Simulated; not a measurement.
# Cs4Ge: what a guessed cell relaxes into, part 2 of 3

Aim: relax a trial structure of Cs4Ge and see where it ends.

DFT PBE, scalar-relativistic, plane waves, PAW.

### Step 4. Another rough relaxation

The last step of the unfinished run is taken as the new start.

File input.yaml:

```yaml
crystal:
  lattice:
    - [6.0740949014, 2.959e-07, 0.0]
    - [-3.0370477069, 5.2603203416, 0.0]
    - [0.0, 0.0, 28.1831882]
  atoms:
    - { symbol: Cs, position: [0.3333333333, 0.6666666667, 0.3590243425] }
    - { symbol: Cs, position: [0.3333333333, 0.6666666667, 0.2441721404] }
    - { symbol: Cs, position: [0.6666666667, 0.3333333333, 0.2441721404] }
    - { symbol: Cs, position: [0.6666666667, 0.3333333333, 0.3590243425] }
    - { symbol: Ge, position: [1.0, 1.0, 0.3015982415] }
  periodic: [true, true, false]
basis:
  ecutwfc: 420
kpoints:
  mp_grid: { grid: [3, 3, 1] }
hamiltonian:
  xc: pbe
scf:
  occupations: { method: gaussian, width: 0.1 }
  lower_state_search: "off"
output:
  forces: true
  stress: true
  eigenvalues: true
relax:
  adjacent_minimum: "off"
  f_tol: 0.04
  max_steps: 70
  cell: { stress_2d_tol: 0.16 }
```

Run with:

```
> dft run input.yaml --threads 1 --pin off --max-ram 2048MiB --backend cpu --events-out ev --progress --plain --runs-dir out
```

Standard output:

```text
Warning: crystal.periodic: the lattice vector that does not repeat stood 0.000° off the slab's normal, 28.183 Å along it as the deck builds it. The run solves the slab on a vector along the normal, 30.274 Å long, with every atom where it was (on the deck's vector they left 24.95 Å outside them, and the widest stretch free of ions among them is 1.62 Å). A fractional position that the run reports is one of the run's cell, which starts as this one, and not of the deck's: it goes into a deck with that cell's vectors. The slab on that cell runs as it stands in a deck that lists each atom with its symbol and moment, types crystal.periodic and leaves out crystal.checkpoint, crystal.saddle_side, crystal.structure_sha256, crystal.space_group, crystal.setting, crystal.reduce_to_primitive, crystal.supercell, crystal.defects and each atom's wyckoff. Where those keys changed the vectors of the plane, lay the indices of each lattice_plane and lattice_line anew on these rows. Along the normal they count this vector already. An outside_sphere can name other atoms there (type this run's as sites). In the order of the run's atom list the slab is: crystal.lattice: [[6.0740949014, 2.959e-7, 0.0], [-3.0370477069, 5.2603203416, 0.0], [0.0, -0.0, 30.27380245393747]]; position: [0.3333333333, 0.6666666666999999, 0.33423124262154696]; position: [0.3333333333, 0.6666666666999999, 0.22731037492103984]; position: [0.6666666667000001, 0.3333333332999999, 0.22731037492103984]; position: [0.6666666667000001, 0.3333333332999999, 0.33423124262154696]; position: [0.9999999999999999, 0.9999999999999997, 0.2807708088178405];
Warning: RAYON_NUM_THREADS=1 ignored (pool sized by the plan → 1); use --threads N
crystal.periodic: the lattice vector that does not repeat stood 0.000° off the slab's normal, 28.183 Å along it as the deck builds it. The run solves the slab on a vector along the normal, 30.274 Å long, with every atom where it was (on the deck's vector they left 24.95 Å outside them, and the widest stretch free of ions among them is 1.62 Å). A fractional position that the run reports is one of the run's cell, which starts as this one, and not of the deck's: it goes into a deck with that cell's vectors. The slab on that cell runs as it stands in a deck that lists each atom with its symbol and moment, types crystal.periodic and leaves out crystal.checkpoint, crystal.saddle_side, crystal.structure_sha256, crystal.space_group, crystal.setting, crystal.reduce_to_primitive, crystal.supercell, crystal.defects and each atom's wyckoff. Where those keys changed the vectors of the plane, lay the indices of each lattice_plane and lattice_line anew on these rows. Along the normal they count this vector already. An outside_sphere can name other atoms there (type this run's as sites). In the order of the run's atom list the slab is: crystal.lattice: [[6.0740949014, 2.959e-7, 0.0], [-3.0370477069, 5.2603203416, 0.0], [0.0, -0.0, 30.27380245393747]]; position: [0.3333333333, 0.6666666666999999, 0.33423124262154696]; position: [0.3333333333, 0.6666666666999999, 0.22731037492103984]; position: [0.6666666667000001, 0.3333333332999999, 0.22731037492103984]; position: [0.6666666667000001, 0.3333333332999999, 0.33423124262154696]; position: [0.9999999999999999, 0.9999999999999997, 0.2807708088178405];
Engine: dft, aarch64-unknown-linux-gnu
Pseudopotentials: kind: paw
Pseudopotential: Cs, paw, valence charge 9, recommended cutoff 420 eV (normal), Cs.paw
Pseudopotential: Ge, paw, valence charge 14, recommended cutoff 420 eV (normal), Ge.paw
Functional definition: PBE
  parameter kappa = 0.804
  parameter beta = 0.06672455060314922
  exchange = pbe_x(kappa = kappa, mu = beta*pi^2/3)
  correlation = pbe_c(beta = beta)
Crystal: 5 atoms, lattice volume = 967.299 Å³
Basis set: ecut = 420 eV, 18887 PW (Γ), exchange–correlation on 90×90×432 points (8 copies of the dense FFT grid, shifted against one another)
Bands: 30, of which v1, the nominal top of the filled ones, is band 25 counted from 1 (24 counted from 0)
Symmetry: 24 space group operations
Space group: P6/mmm (ITA 191), of the structure as read, at distance tolerance 9.9e-5 Å
k-points: 3 of 9
Non-local potential: Cs, projectors of the file, l = 0: 3, l = 1: 2, l = 2: 2, l = 3: 2
Non-local potential: Ge, projectors of the file, l = 0: 2, l = 1: 2, l = 2: 3, l = 3: 1
PAW form: soft (Blöchl's): semilocal exchange-correlation on the pseudo side does not see the compensation charge
PAW one-centre angular grid: Cs, 194 points (default); XC on 64 Gauss nodes
PAW one-centre angular grid: Ge, 590 points (default); XC on 64 Gauss nodes
Initial density: superposition of atomic densities (neutral atoms: chi_scale 0, normalization atom), corrected by the library's trained network
Initial wavefunctions: pseudopotential atomic-orbital guess
Functional: x = pbe(κ = 0.804, μ = 0.2195149727645171), c = pbe(β = 0.06672455060314922)
SCF iter   1: F=—  HF=-26975.593570 eV  |F-HF|=—  |Δ(HF+E_count)|=         —  Δρ=1.69e-3  dr2=1.46e-1  ethr=1.77e-3  ⟨swp⟩=17.7  Hψ=796  notcnv=0
preconditioner: auto → LDOS  [insulator: Δε(μ)=0.206 eV  Ē_g=9.583 eV  σ=0.100 eV  W_gap=0.82  n_scr=82 (ndim 8)  ℏωp=6.8 eV  f_vac=0.710  D(μ)=2.15/eV (n_scr^D=6)  ε∞_Penn≈1.5  β→1.0]
SCF iter   2: F=—  HF=-26975.575401 eV  |F-HF|=—  |Δ(HF+E_count)|=   1.82e-2  Δρ=8.77e-4  dr2=3.37e-2  ethr=2.92e-4  ⟨swp⟩=3.3  Hψ=199  notcnv=0  defer=1
SCF iter   3: F=—  HF=-26975.571554 eV  |F-HF|=—  |Δ(HF+E_count)|=   3.85e-3  Δρ=2.72e-4  dr2=4.87e-3  ethr=6.74e-5  ⟨swp⟩=3.3  Hψ=203  notcnv=0  defer=1
SCF iter   4: F=—  HF=-26975.571095 eV  |F-HF|=—  |Δ(HF+E_count)|=   4.59e-4  Δρ=7.09e-5  dr2=3.72e-4  ethr=9.74e-6  ⟨swp⟩=2.7  Hψ=170  notcnv=0  defer=1
SCF iter   5: F=—  HF=-26975.571115 eV  |F-HF|=—  |Δ(HF+E_count)|=   2.09e-5  Δρ=2.01e-5  dr2=1.03e-5  ethr=7.45e-7  ⟨swp⟩=3.0  Hψ=157  notcnv=0  defer=1
SCF iter   6: F=—  HF=-26975.571236 eV  |F-HF|=—  |Δ(HF+E_count)|=   1.21e-4  Δρ=1.10e-5  dr2=7.69e-6  ethr=2.06e-8  ⟨swp⟩=3.0  Hψ=167  notcnv=0  defer=1
SCF iter   7: F=—  HF=-26975.571236 eV  |F-HF|=—  |Δ(HF+E_count)|=   2.09e-7  Δρ=4.72e-6  dr2=1.43e-6  ethr=1.54e-8  ⟨swp⟩=2.0  Hψ=157  notcnv=0  defer=1
SCF iter   8: F=-26975.571236 eV  HF=-26975.571236 eV  |F-HF|=4.26e-8  |Δ(HF+E_count)|=   1.80e-7  Δρ=1.27e-6  dr2=3.75e-8  ethr=2.00e-10  ⟨swp⟩=13.3  Hψ=641  notcnv=0
SCF 1 converged in 8 iterations: F = -26975.571236 eV  dr2 = 3.75e-8
relax step   1: F+E_penalty+E_count = -26975.57123620 eV  Δ(F+E_penalty+E_count) = +0.000e0 eV  max|allowed force component| = 1.208e0 eV/Å  Δτ_max = 0.0000 Å  P = +1.765 N/m  Ω = 967.299 Å³  fix = [c, alpha, beta]  reactions: c +0.000 N/m  (8 SCF iters, dr2 threshold 1.00e-7 eV, accepted)
Crystal: 5 atoms, lattice volume = 980.976 Å³
Basis set: ecut = 420 eV, 19151 PW (Γ), exchange–correlation on 90×90×432 points (8 copies of the dense FFT grid, shifted against one another)
Initial density: handed on by an earlier stage of this run
Initial wavefunctions: those handed on with the density
iter 1 solved again at ethr=1.09e-3 eV; its pass at ethr=3.10e-3 eV (dr2=5.47e-1 eV) is discarded
SCF iter   1: F=—  HF=-26976.229889 eV  |F-HF|=—  |Δ(HF+E_count)|=         —  Δρ=2.47e-3  dr2=5.78e-1  ethr=1.09e-3  ⟨swp⟩=2.0  Hψ=592  notcnv=0
preconditioner: auto → LDOS  [insulator: Δε(μ)=0.185 eV  Ē_g=9.327 eV  σ=0.100 eV  W_gap=0.53  n_scr=82 (ndim 8)  ℏωp=6.7 eV  f_vac=0.697  D(μ)=3.21/eV (n_scr^D=6)  ε∞_Penn≈1.5  β→1.0]
SCF iter   2: F=—  HF=-26976.180892 eV  |F-HF|=—  |Δ(HF+E_count)|=   4.90e-2  Δρ=1.42e-3  dr2=1.09e-1  ethr=1.09e-3  ⟨swp⟩=3.3  Hψ=153  notcnv=0
SCF iter   3: F=—  HF=-26976.163477 eV  |F-HF|=—  |Δ(HF+E_count)|=   1.74e-2  Δρ=5.23e-4  dr2=1.52e-2  ethr=2.18e-4  ⟨swp⟩=3.0  Hψ=179  notcnv=0
SCF iter   4: F=—  HF=-26976.162009 eV  |F-HF|=—  |Δ(HF+E_count)|=   1.47e-3  Δρ=1.58e-4  dr2=5.94e-4  ethr=3.04e-5  ⟨swp⟩=3.0  Hψ=148  notcnv=0
SCF iter   5: F=—  HF=-26976.162042 eV  |F-HF|=—  |Δ(HF+E_count)|=   3.29e-5  Δρ=3.62e-5  dr2=6.21e-5  ethr=1.19e-6  ⟨swp⟩=2.7  Hψ=135  notcnv=0
SCF iter   6: F=—  HF=-26976.162154 eV  |F-HF|=—  |Δ(HF+E_count)|=   1.12e-4  Δρ=1.42e-5  dr2=5.12e-6  ethr=1.24e-7  ⟨swp⟩=2.0  Hψ=135  notcnv=0
SCF iter   7: F=-26976.162153 eV  HF=-26976.162153 eV  |F-HF|=1.49e-7  |Δ(HF+E_count)|=   4.63e-7  Δρ=2.91e-6  dr2=2.06e-7  ethr=1.00e-9  ⟨swp⟩=11.0  Hψ=620  notcnv=0
SCF 2 converged in 7 iterations: F = -26976.162153 eV  dr2 = 2.06e-7
relax step   2: F+E_penalty+E_count = -26976.16215333 eV  Δ(F+E_penalty+E_count) = -5.909e-1 eV  max|allowed force component| = 3.387e-1 eV/Å  Δτ_max = 0.1947 Å  P = +1.483 N/m  Ω = 980.976 Å³  energy of the carried Pulay correction = -5.160e-5 eV  fix = [c, alpha, beta]  reactions: c +0.000 N/m  (7 SCF iters, dr2 threshold 5.00e-7 eV, accepted)
Crystal: 5 atoms, lattice volume = 1015.296 Å³
Basis set: ecut = 420 eV, 19889 PW (Γ), exchange–correlation on 90×90×432 points (8 copies of the dense FFT grid, shifted against one another)
iter 1 solved again at ethr=3.15e-4 eV; its pass at ethr=3.10e-3 eV (dr2=1.57e-1 eV) is discarded
SCF iter   1: F=—  HF=-26976.346893 eV  |F-HF|=—  |Δ(HF+E_count)|=         —  Δρ=1.32e-3  dr2=1.65e-1  ethr=3.15e-4  ⟨swp⟩=2.0  Hψ=561  notcnv=0
preconditioner: auto → LDOS  [insulator: Δε(μ)=0.309 eV  Ē_g=9.403 eV  σ=0.100 eV  W_gap=0.50  n_scr=80 (ndim 8)  ℏωp=6.6 eV  f_vac=0.692  D(μ)=2.54/eV (n_scr^D=6)  ε∞_Penn≈1.5  β→1.0]
SCF iter   2: F=—  HF=-26976.327642 eV  |F-HF|=—  |Δ(HF+E_count)|=   1.93e-2  Δρ=5.59e-4  dr2=7.46e-3  ethr=3.15e-4  ⟨swp⟩=2.3  Hψ=125  notcnv=0
SCF iter   3: F=—  HF=-26976.326226 eV  |F-HF|=—  |Δ(HF+E_count)|=   1.42e-3  Δρ=2.66e-4  dr2=3.57e-3  ethr=1.49e-5  ⟨swp⟩=3.0  Hψ=180  notcnv=0
SCF iter   4: F=—  HF=-26976.325879 eV  |F-HF|=—  |Δ(HF+E_count)|=   3.47e-4  Δρ=1.07e-4  dr2=4.52e-4  ethr=7.15e-6  ⟨swp⟩=2.3  Hψ=147  notcnv=0
SCF iter   5: F=—  HF=-26976.325936 eV  |F-HF|=—  |Δ(HF+E_count)|=   5.66e-5  Δρ=3.14e-5  dr2=4.21e-5  ethr=9.03e-7  ⟨swp⟩=2.3  Hψ=145  notcnv=0
SCF iter   6: F=—  HF=-26976.325933 eV  |F-HF|=—  |Δ(HF+E_count)|=   2.87e-6  Δρ=1.04e-5  dr2=1.28e-6  ethr=8.42e-8  ⟨swp⟩=3.0  Hψ=162  notcnv=0
SCF iter   7: F=-26976.325933 eV  HF=-26976.325932 eV  |F-HF|=9.50e-8  |Δ(HF+E_count)|=   5.81e-7  Δρ=2.68e-6  dr2=1.23e-7  ethr=1.00e-9  ⟨swp⟩=13.7  Hψ=544  notcnv=0
SCF 3 converged in 7 iterations: F = -26976.325933 eV  dr2 = 1.23e-7
relax step   3: F+E_penalty+E_count = -26976.32593252 eV  Δ(F+E_penalty+E_count) = -1.638e-1 eV  max|allowed force component| = 1.401e-1 eV/Å  Δτ_max = 0.0825 Å  P = +0.980 N/m  Ω = 1015.296 Å³  energy of the carried Pulay correction = -1.780e-4 eV  fix = [c, alpha, beta]  reactions: c +0.000 N/m  (7 SCF iters, dr2 threshold 5.00e-7 eV, accepted)
[... 17 lines left out ...]
relax step   4: F+E_penalty+E_count = -26976.43632018 eV  Δ(F+E_penalty+E_count) = -1.104e-1 eV  max|allowed force component| = 7.721e-2 eV/Å  Δτ_max = 0.0403 Å  P = +0.017 N/m  Ω = 1116.815 Å³  energy of the carried Pulay correction = -5.275e-4 eV  fix = [c, alpha, beta]  reactions: c +0.000 N/m  (10 SCF iters, dr2 threshold 5.00e-7 eV, accepted)
[... 12 lines left out ...]
relax step   5: F+E_penalty+E_count = -26976.37468141 eV  Δ(F+E_penalty+E_count) = +6.164e-2 eV  max|allowed force component| = 2.188e-1 eV/Å  Δτ_max = 0.1895 Å  P = +0.156 N/m  Ω = 1115.282 Å³  energy of the carried Pulay correction = -5.224e-4 eV  fix = [c, alpha, beta]  (7 SCF iters, dr2 threshold 3.73e-7 eV, rejected (line search))
[... 14 lines left out ...]
relax step   6: F+E_penalty+E_count = -26976.44280443 eV  Δ(F+E_penalty+E_count) = -6.484e-3 eV  max|allowed force component| = 1.251e-2 eV/Å  Δτ_max = 0.0507 Å  P = +0.006 N/m  Ω = 1122.289 Å³  energy of the carried Pulay correction = -5.453e-4 eV  fix = [c, alpha, beta]  reactions: c +0.000 N/m  (9 SCF iters, accepted)
Initial wavefunctions: pseudopotential atomic-orbital guess (no wavefunctions were taken with the density)
iter 1 solved again at ethr=2.35e-6 eV; its pass at ethr=3.10e-3 eV (dr2=1.18e-3 eV) is discarded
SCF iter   1: F=—  HF=-26976.375467 eV  |F-HF|=—  |Δ(HF+E_count)|=         —  Δρ=5.02e-4  dr2=1.36e-3  ethr=2.35e-6  ⟨swp⟩=19.0  Hψ=1101  notcnv=1
preconditioner: auto → LDOS  [insulator: Δε(μ)=0.558 eV  Ē_g=1.435 eV  σ=0.100 eV  W_gap=0.52  n_scr=80 (ndim 8)  ℏωp=2.7 eV  f_vac=0.683  D(μ)=2.82/eV (n_scr^D=6)  ε∞_Penn≈4.6  β→1.0]
SCF iter   2: F=—  HF=-26976.444966 eV  |F-HF|=—  |Δ(HF+E_count)|=   6.95e-2  Δρ=7.94e-5  dr2=1.63e-3  ethr=2.35e-6  ⟨swp⟩=4.0  Hψ=160  notcnv=0  defer=1
SCF iter   3: F=—  HF=-26976.442212 eV  |F-HF|=—  |Δ(HF+E_count)|=   2.75e-3  Δρ=6.07e-5  dr2=2.13e-4  ethr=2.35e-6  ⟨swp⟩=2.3  Hψ=96  notcnv=0  defer=1
SCF iter   4: F=—  HF=-26976.443509 eV  |F-HF|=—  |Δ(HF+E_count)|=   1.30e-3  Δρ=4.01e-5  dr2=8.18e-5  ethr=4.26e-7  ⟨swp⟩=2.3  Hψ=114  notcnv=0  defer=1
SCF iter   5: F=—  HF=-26976.444775 eV  |F-HF|=—  |Δ(HF+E_count)|=   1.27e-3  Δρ=1.16e-5  dr2=1.51e-5  ethr=1.64e-7  ⟨swp⟩=2.7  Hψ=118  notcnv=0  defer=1
SCF iter   6: F=—  HF=-26976.444875 eV  |F-HF|=—  |Δ(HF+E_count)|=   9.95e-5  Δρ=3.67e-6  dr2=4.09e-7  ethr=3.01e-8  ⟨swp⟩=2.7  Hψ=125  notcnv=0  defer=1
SCF iter   7: F=—  HF=-26976.444885 eV  |F-HF|=—  |Δ(HF+E_count)|=   9.73e-6  Δρ=1.44e-6  dr2=1.44e-7  ethr=8.19e-10  ⟨swp⟩=3.7  Hψ=164  notcnv=0  defer=1
SCF iter   8: F=—  HF=-26976.444885 eV  |F-HF|=—  |Δ(HF+E_count)|=   7.17e-8  Δρ=5.55e-7  dr2=1.40e-8  ethr=2.87e-10  ⟨swp⟩=2.3  Hψ=153  notcnv=0  defer=1
SCF iter   9: F=—  HF=-26976.444885 eV  |F-HF|=—  |Δ(HF+E_count)|=   9.38e-9  Δρ=1.19e-7  dr2=6.80e-10  ethr=2.79e-11  ⟨swp⟩=4.3  Hψ=195  notcnv=0  defer=1
SCF iter  10: F=-26976.444885 eV  HF=-26976.444885 eV  |F-HF|=4.73e-11  |Δ(HF+E_count)|=  6.84e-10  Δρ=4.60e-8  dr2=1.27e-10  ethr=1.00e-12  ⟨swp⟩=20.0  Hψ=595  notcnv=0
SCF 7 converged in 10 iterations: F = -26976.444885 eV  dr2 = 1.27e-10
relax step   7: F+E_penalty+E_count = -26976.44488465 eV  Δ(F+E_penalty+E_count) = -2.080e-3 eV  max|allowed force component| = 1.250e-2 eV/Å  Δτ_max = 0.0000 Å  P = +0.024 N/m  Ω = 1122.289 Å³  fix = [c, alpha, beta]  reactions: c +0.000 N/m  stress off target by 2.45e-2 N/m on what of the cell is left free  SCF on the basis re-selected at this cell (its energy is not comparable with the rows above)  (10 SCF iters)
basis re-selected at this cell: Δ(F+E_penalty+E_count) = -2.080e-3 eV, ΔP = +0.018 N/m vs the last step (what re-selecting the basis moved, of the pressure what is left beyond the Pulay correction that the steps carried, after the strain that the cell walked since its last selection, with what the two solves' SCF thresholds leave and, on support functions, any second-order correction that the steps lacked; it is no measure of the basis error at this ecutwfc). This SCF's stress stands 2.45e-2 N/m from its target on what of the cell is left free (relax.cell.stress_2d_tol is 1.60e-1 N/m) and its largest allowed force component is 1.25e-2 eV/Å (relax.f_tol is 4.00e-2 eV/Å): within both
SCF converged after 10 iterations
Free energy (F): -26976.444885 eV
Harris-Foulkes:  -26976.444885 eV  (|F-HF|=4.73e-11)
Internal energy: -26976.430848 eV  (E = F + TS)
E sigma→0 (E₀):  -26976.437866 eV
Entropy (-TS):   -0.014037 eV (-2.807 meV/atom)
Fermi energy:    -2.035369 eV
--- Per-component energies (eV) ---
  E_band       = -795.203239
  E_kinetic    = 676.002153
  E_local      = -37719.353561  (includes V_loc(G=0)·N_el)
  E_nonlocal   = 536.402392
  E_hartree    = 18334.317047
  E_xc         = -769.073224
  E_vxc        = -565.467747  (∫ρ·V_xc dr)
  E_paw        = -22284.323712  (= ΣΔE_a)
  E_vpaw       = -391.422132  (= ΣTr[D̂ρ^β])
  E_aug_tail   = 0.000300  (compensation charges beyond the density's cutoff)
  E_ewald      = 14249.597758
  E_smearing   = -0.014037  (= −TS)
  E_closure    = -0.000000  (closes the sum)
  Σ components = -26976.444885   (vs F -26976.444885, Δ=0.00e0)
--- Forces (eV/Å), atoms counted from 1 ---
  atom   1  Cs     0.00000000     0.00000000    -0.01249640
  atom   2  Cs     0.00000000     0.00000000     0.01249640
  atom   3  Cs    -0.00000000    -0.00000000     0.01249640
  atom   4  Cs    -0.00000000    -0.00000000    -0.01249640
  atom   5  Ge     0.00000000    -0.00000000     0.00000000
  max |Σ_I F_I| component: 2.31e-18 eV/Å
--- 2D stress c σ (N/m, compression-positive) ---
        0.024462       0.000000       0.000000
        0.000000       0.024462       0.000000
        0.000000       0.000000       0.000000
  P = ½ c Tr σ = 0.0245 N/m
--- Band table (eV) ---
  k-point 0: bands = ["-25.8933", "-25.8445", "-25.6430", "-25.5977", "-25.5750", "-25.5685", "-25.5685", "-25.5439", "-25.5439", "-13.1057", "-13.1057", "-13.0356", "-13.0293", "-13.0293", "-12.6732", "-12.5008", "-12.2090", "-12.1497", "-12.1497", "-12.0885", "-12.0885", "-8.5775", "-2.8329", "-2.3319", "-2.0382", "-2.0382", "-1.3872 (-1.3894°)", "-0.7009", "-0.7009", "-0.6656"]
  k-point 1: bands = ["-25.8420", "-25.7940", "-25.6978", "-25.6515", "-25.5750", "-25.5685", "-25.5683", "-25.5439", "-25.5436", "-13.1766", "-13.0953", "-12.9739", "-12.9573", "-12.8893", "-12.7506", "-12.4418", "-12.3098", "-12.2722", "-12.2419", "-12.0534", "-11.9991", "-8.5317", "-2.6758", "-2.2872", "-2.2209", "-1.4193 (-1.4197°)", "-1.2192 (-1.2200°)", "-0.9369 (-0.9370°)", "-0.5268", "-0.4692"]
  k-point 2: bands = ["-25.7707", "-25.7707", "-25.7237", "-25.7237", "-25.5750", "-25.5683", "-25.5683", "-25.5437", "-25.5437", "-13.2588", "-13.1639", "-12.8552", "-12.8552", "-12.6407", "-12.6407", "-12.5718", "-12.5718", "-12.3557", "-12.3557", "-11.9655", "-11.9159", "-8.5339", "-2.3284", "-2.3284", "-2.2352", "-1.4870", "-0.8558", "-0.8558", "-0.6437", "-0.6119"]
  ° read free of the cell's end (the report's vacuum.weakly_bound_levels)
--- Relaxed structure (6 steps of the walk, 5 accepted, 1 SCFs on fresh bases) ---
  F+E_penalty+E_count = -26976.44488465 eV   max|allowed force component| = 1.250e-2 eV/Å   (the final SCF, on the basis selected at the relaxed cell)
  cell:  # Å, volume = 1122.2887 Å³
    - [6.542647029316751, 3.18690157096245e-7, 0.0]
    - [-3.271323790652148, 5.666098376038018, 0.0]
    - [0.0, 0.0, 30.27380245393747]
  atoms:
    - { symbol: Cs, position: [0.3333333333333333, 0.6666666666666664, 0.3463936403233335] }
    - { symbol: Cs, position: [0.3333333333333333, 0.6666666666666664, 0.21514797723787216] }
    - { symbol: Cs, position: [0.6666666666666665, 0.33333333333333315, 0.21514797723787216] }
    - { symbol: Cs, position: [0.6666666666666665, 0.33333333333333315, 0.3463936403233335] }
    - { symbol: Ge, position: [0.9999999999999998, 0.9999999999999994, 0.28077080878060284] }
```

Run time: 88 s. Hardware: 1 thread of Arm Neoverse V1, shared host; peak memory 0.97 GiB.

Step by step:

| step | energy from step 1 (eV/cell) | largest force component (eV/Å) | area (Å²) |
| --- | --- | --- | --- |
| 1 | 0.0000 | 1.2077 | 31.952 |
| 2 | -0.5909 | 0.3387 | 32.403 |
| 3 | -0.7547 | 0.1401 | 33.537 |
| 4 | -0.8651 | 0.0772 | 36.890 |
| 5 | -0.8034 | 0.2188 | 36.840 |
| 6 | -0.8716 | 0.0125 | 37.071 |
| 7 | -0.8736 | 0.0125 | 37.071 |

Step 1 is the start. The plane-wave basis is chosen anew at step 7, where the geometry repeats and the energy can jump. Not accepted: step 5. The program itself set the box along c to 30.3 Å, to cut off the images.

```
                                                 before            after
                                 a (Å)            6.074            6.543
                                 b (Å)            6.074            6.543
                                 γ (°)            120.0            120.0
                        area (Å²/atom)             6.39             7.41
thickness between outermost nuclei (Å)             3.24             3.97
                 shortest distance (Å)            3.237            3.777
                           layer group  p6/mmm (No. 80)  p6/mmm (No. 80)
```

[end of part 2 of 3]
